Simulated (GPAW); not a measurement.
Fe3Si:

```xyz
4
Lattice="2.8356 0.0000 0.0000 0.0000 2.8356 0.0000 0.0000 0.0000 5.5070" Properties=species:S:1:pos:R:3 pbc="T T T"
Fe    1.4178    1.4178    1.3340
Fe    0.0000    0.0000    2.7535
Fe    1.4178    1.4178    4.1730
Si    0.0000    0.0000    0.0000
```

Measurements of this composition are mostly on another form, of space group No. 225.

Base run:

| Item | Value |
| --- | --- |
| Program | GPAW 26.7.0 |
| Functional | PBEsol |
| Potentials or basis | PAW data sets generated in the run's folder for this functional |
| Cutoff | 600 eV |
| Basis | pw |
| k mesh | 7 × 7 × 4 |
| Occupations | fermi-dirac, width 0.05 eV |
| Spin | collinear spin, ferromagnetic start |
| Starting moments | [3.0, 3.0, 3.0, 0.0] μB |
| Hubbard terms | Fe d U = 4 eV |

Its results: pressure 22.0 GPa; net moment 8.21 μB per cell; site moments Fe +2.78, +3.10; Si -0.12 μB; largest force 0.031 eV/Å.

The run is repeated on the same cell with these changes: hubbard terms from Fe d U = 4 eV to Fe d U = 3 eV. What comes out?

Pressure 15.1 GPa; net moment 7.69 μB per cell; site moments Fe +2.55, +2.99; Si -0.13 μB; largest force 0.195 eV/Å.

Caveats: the U is typed as a test and isn't derived for this compound.

Not every run made on this cell is shown here.

Of two timed runs behind this (PBEsol+U band structure; inputs of 4 atoms), the shorter took 4.2 min of wall time and the longer 4.7 min, on one thread of Arm Neoverse V1. The hosts were shared, so the times are rough.
